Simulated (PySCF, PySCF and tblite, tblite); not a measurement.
# mu-NMe2-B2H5 (C₂H₁₁B₂N): a path driven as a shift of bonds, and NMR exchange

Aim: the barrier and rate of a shift of bonds in mu-NMe2-B2H5 (C₂H₁₁B₂N), and what it does to NMR lines.

Programs: PySCF 2.14.0 with density-fitted response routines of our own, and tblite 0.8.0. All values are computed, except where a source is named. Atoms count from 0 throughout.

## (1) The molecule as given

16 atoms, charge 0, multiplicity 1; geometry from: force field or distance geometry start.

Bonds of the start (Å): B0–H5 1.32, B0–H6 1.19, B0–H7 1.17, B0–N1 1.54, B4–H14 1.18, B4–H15 1.17, B4–H5 1.35, C2–H10 1.09, C2–H8 1.09, C2–H9 1.11, C3–H11 1.11, C3–H12 1.10, C3–H13 1.09, N1–B4 1.55, N1–C2 1.46, N1–C3 1.45.

## (2) GFN2-xTB relaxation, start minimum

The job: settings as JSON, then the geometry in Å.

```
{"job": {"xc": "GFN2-xTB", "basis": "xTB", "kind": "relax"}, "charge": 0, "multiplicity": 1}
B     -0.032400     0.541100    -1.359500
N     -0.079800    -0.025800     0.076200
C     -0.526100     0.858400     1.143200
C     -0.690300    -1.330600     0.253800
B      1.439400    -0.002900    -0.243100
H      1.280400     0.502600    -1.483000
H     -0.360900     1.679700    -1.425600
H     -0.481300    -0.184700    -2.162000
H     -0.079300     1.839200     1.017300
H     -1.626900     0.969200     1.105700
H     -0.259100     0.468300     2.120200
H     -0.421500    -1.763800     1.235100
H     -1.783700    -1.258100     0.215700
H     -0.345100    -2.014200    -0.520100
H      2.044600     0.801300     0.376200
H      1.914500    -1.070800    -0.361400
```

Launch:

```console
$ OMP_NUM_THREADS=1 python ens_run.py task.json out
```

This one command runs the whole study; its stages follow in the order run.

Standard output:

```text
step      E/eV     max force
  0    -416.84293    0.662
  1    -416.85421    0.164
  2    -416.85538    0.062
  3    -416.85591    0.064
  4    -416.85626    0.057
  5    -416.85646    0.047
  6    -416.85654    0.020
  7    -416.85657    0.012
  8    -416.85659    0.010
  9    -416.85660    0.012
 10    -416.85661    0.008
 11    -416.85661    0.005
 12    -416.85662    0.004
 13    -416.85662    0.004
 14    -416.85662    0.005
 15    -416.85663    0.006
 16    -416.85663    0.005
 17    -416.85664    0.004
 18    -416.85664    0.004
 19    -416.85664    0.003
 20    -416.85664    0.003
```

Gain 0.014 eV; displacement 0.01 Å root mean square.

## (3) Relaxed scan, to the middle

The job: settings as JSON, then the geometry in Å.

```
{"job": {"xc": "GFN2-xTB", "basis": "xTB", "coordinate": [["d", [5, 4], 1], ["d", [6, 4], -1]], "kind": "drive"}, "charge": 0, "multiplicity": 1}
B     -0.040495     0.544539    -1.357530
N     -0.076107    -0.028811     0.086166
C     -0.536613     0.862474     1.140978
C     -0.690125    -1.336919     0.261930
B      1.440737     0.000169    -0.249009
H      1.288620     0.500148    -1.478283
H     -0.356945     1.677977    -1.422349
H     -0.486677    -0.188146    -2.165729
H     -0.085016     1.842762     1.018786
H     -1.623852     0.971558     1.102232
H     -0.257758     0.469276     2.122364
H     -0.416273    -1.760918     1.231829
H     -1.779325    -1.258360     0.207615
H     -0.351589    -2.010850    -0.519713
H      2.045720     0.795052     0.376671
H      1.918088    -1.070997    -0.367369
```

Standard output:

```text
point  coordinate     E/eV
  0     -1.248     -416.83688
  1     -1.103     -416.78369
  2     -0.955     -416.70496
  3     -0.800     -416.61480
  4     -0.640     -416.53299
  5     -0.478     -416.47126
  6     -0.317     -416.43306
  7     -0.158     -416.41412
  8     -0.000     -416.40826
```

The highest point is number 8, 9.9 kcal/mol above the first.

## (4) Relaxed scan, from the middle, back

The job: settings as JSON, then the geometry in Å.

```
{"job": {"xc": "GFN2-xTB", "basis": "xTB", "coordinate": [["d", [5, 4], 1], ["d", [6, 4], -1]], "kind": "drive"}, "charge": 0, "multiplicity": 1}
B      0.006931     0.542702    -1.403853
N      0.087976    -0.074683     0.201763
C     -0.629540     0.835385     1.083736
C     -0.531609    -1.392543     0.230337
B      1.522045     0.020124     0.113753
H      0.555192    -0.218400    -2.132525
H      0.468468     1.636632    -1.408308
H     -1.165097     0.562194    -1.596722
H     -0.188593     1.826626     1.027765
H     -1.675379     0.907135     0.781891
H     -0.583366     0.480742     2.117669
H     -0.416115    -1.846440     1.219231
H     -1.594663    -1.312785    -0.001248
H     -0.063890    -2.034221    -0.511071
H      2.054855     0.982183     0.504236
H      2.133708    -0.914136    -0.225428
```

Standard output:

```text
point  coordinate     E/eV
  0     -0.160     -416.41453
  1     -0.322     -416.43393
  2     -0.485     -416.47405
  3     -0.648     -416.53707
  4     -0.809     -416.62017
  5     -0.966     -416.71133
  6     -1.116     -416.78928
  7     -1.262     -416.83970
```

## (5) Relaxed scan, from the middle, on

job is that of step 4.

Standard output:

```text
point  coordinate     E/eV
  0      0.159     -416.41353
  1      0.321     -416.43330
  2      0.484     -416.47368
  3      0.647     -416.53688
  4      0.809     -416.61989
  5      0.966     -416.71123
  6      1.116     -416.78913
  7      1.262     -416.83978
```

## (6) Nudged elastic band, leg 1

The job: settings as JSON, then the geometry in Å.

```
{"job": {"xc": "GFN2-xTB", "basis": "xTB", "kind": "neb"}, "charge": 0, "multiplicity": 1}
B     -0.028131     0.546214    -1.357260
N     -0.078979    -0.029017     0.085250
C     -0.546933     0.863194     1.136067
C     -0.698798    -1.335351     0.254325
B      1.441009    -0.005006    -0.235546
H      1.302375     0.498596    -1.465084
H     -0.340733     1.680771    -1.423065
H     -0.468318    -0.183816    -2.171287
H     -0.085793     1.840135     1.022750
H     -1.632671     0.981092     1.082355
H     -0.284829     0.465375     2.120247
H     -0.432343    -1.762653     1.224943
H     -1.787440    -1.252578     0.193816
H     -0.357900    -2.009204    -0.526504
H      2.043528     0.786245     0.396910
H      1.914903    -1.077781    -0.351954
```

Standard output:

```text
image   E - E0 / eV
  0       0.0000
  1       0.1218
  2       0.3952
  3       0.4482
  4       0.3963
  5       0.1202
  6      -0.0000
```

The highest point is number 3, 10.3 kcal/mol above the first.

## (7) Saddle search, leg 1

The job: settings as JSON, then the geometry in Å.

```
{"job": {"xc": "GFN2-xTB", "basis": "xTB", "kind": "saddle"}, "charge": 0, "multiplicity": 1}
B      0.009003     0.538892    -1.406184
N      0.089456    -0.073951     0.204940
C     -0.627068     0.840253     1.084272
C     -0.532213    -1.391334     0.233666
B      1.523556     0.017780     0.116603
H      0.551665    -0.229146    -2.130743
H      0.477512     1.629579    -1.420261
H     -1.163042     0.562267    -1.595387
H     -0.186094     1.831462     1.023363
H     -1.672774     0.910071     0.781645
H     -0.580518     0.489652     2.120004
H     -0.426503    -1.841883     1.225364
H     -1.593630    -1.314551    -0.007609
H     -0.059020    -2.036007    -0.501687
H      2.056212     0.983582     0.499928
H      2.133459    -0.916666    -0.227915
```

Standard output:

```text
step      E/eV     max force
  0    -416.40843   0.0241
  1    -416.40908   0.0190
  2    -416.40910   0.0000
lowest wavenumbers (cm-1): -176.3 223.8 248.5 255.6 286.3 382.2
```

Point group Cs; 1 imaginary mode, 176i cm⁻¹, carried by H7, H6, H5. It was not shown to link both ends.

## (8) Saddle search, leg 1

The job: settings as JSON, then the geometry in Å.

```
{"job": {"xc": "GFN2-xTB", "basis": "xTB", "kind": "saddle"}, "charge": 0, "multiplicity": 1}
B      0.008123     0.542670    -1.403929
N      0.089169    -0.074715     0.201686
C     -0.628348     0.835353     1.083660
C     -0.530417    -1.392575     0.230260
B      1.523237     0.020092     0.113677
H      0.556384    -0.218432    -2.132602
H      0.469661     1.636599    -1.408385
H     -1.163905     0.562162    -1.596798
H     -0.187401     1.826594     1.027688
H     -1.674187     0.907103     0.781815
H     -0.582173     0.480710     2.117592
H     -0.414923    -1.846473     1.219154
H     -1.593471    -1.312817    -0.001325
H     -0.062698    -2.034253    -0.511147
H      2.056047     0.982151     0.504159
H      2.134900    -0.914168    -0.225505
```

Standard output:

```text
step      E/eV     max force
  0    -416.40826   0.0180
  1    -416.40907   0.0212
  2    -416.40910   0.0014
lowest wavenumbers (cm-1): -176.3 223.5 248.2 255.6 286.3 382.2
```

Point group Cs; 1 imaginary mode, 176i cm⁻¹, carried by H7, H6, H5. It was not shown to link both ends.

## (9) DFT refinement, start: PBE0-D3(BJ)/def2-SVP

The job: settings as JSON, then the geometry in Å.

```
{"job": {"xc": "PBE0", "basis": "def2-SVP", "kind": "refine"}, "charge": 0, "multiplicity": 1}
B     -0.040495     0.544539    -1.357530
N     -0.076107    -0.028811     0.086166
C     -0.536613     0.862474     1.140978
C     -0.690125    -1.336919     0.261930
B      1.440737     0.000169    -0.249009
H      1.288620     0.500148    -1.478283
H     -0.356945     1.677977    -1.422349
H     -0.486677    -0.188146    -2.165729
H     -0.085016     1.842762     1.018786
H     -1.623852     0.971558     1.102232
H     -0.257758     0.469276     2.122364
H     -0.416273    -1.760918     1.231829
H     -1.779325    -1.258360     0.207615
H     -0.351589    -2.010850    -0.519713
H      2.045720     0.795052     0.376671
H      1.918088    -1.070997    -0.367369
```

Standard output:

```text
step      E/eV     max force
  0     -5086.82403   0.9668
  1     -5086.92079   0.4616
  2     -5086.93080   0.0855
  3     -5086.93154   0.0108
```

Wall time 34 s (1 thread of Arm Neoverse V1, shared host); peak memory 0.54 GiB.

Gain 0.108 eV; displacement 0.04 Å root mean square.

**DFT refinement, saddle of leg 1: PBE0-D3(BJ)/def2-SVP**

The job: settings as JSON, then the geometry in Å.

```
{"job": {"xc": "PBE0", "basis": "def2-SVP", "kind": "refine"}, "charge": 0, "multiplicity": 1}
B      0.011029     0.540777    -1.406408
N      0.088467    -0.074578     0.203351
C     -0.625055     0.837580     1.086756
C     -0.535606    -1.390377     0.230701
B      1.522287     0.017542     0.113500
H      0.553420    -0.226262    -2.132493
H      0.480073     1.631464    -1.418875
H     -1.160863     0.567364    -1.596010
H     -0.203090     1.835238     1.003983
H     -1.678727     0.883920     0.808201
H     -0.547590     0.502581     2.125559
H     -0.452444    -1.832284     1.228290
H     -1.590959    -1.311817    -0.033985
H     -0.048370    -2.043603    -0.487743
H      2.055607     0.980328     0.502445
H      2.131822    -0.917873    -0.227271
```

Standard output:

```text
step      E/eV     max force
  0     -5085.83217   0.9437
  1     -5085.97164   0.3649
  2     -5085.97899   0.3078
  3     -5085.98405   0.1142
  4     -5085.98504   0.0644
  5     -5085.98325   0.1504
  6     -5085.98512   0.0298
  7     -5085.98520   0.0104
```

It took 68 s on 1 thread of Arm Neoverse V1, shared host; peak memory 0.54 GiB.

Relaxing gained 0.153 eV and moved the atoms by 0.08 Å on average (rms).

(Continued in part 2 of 2.)
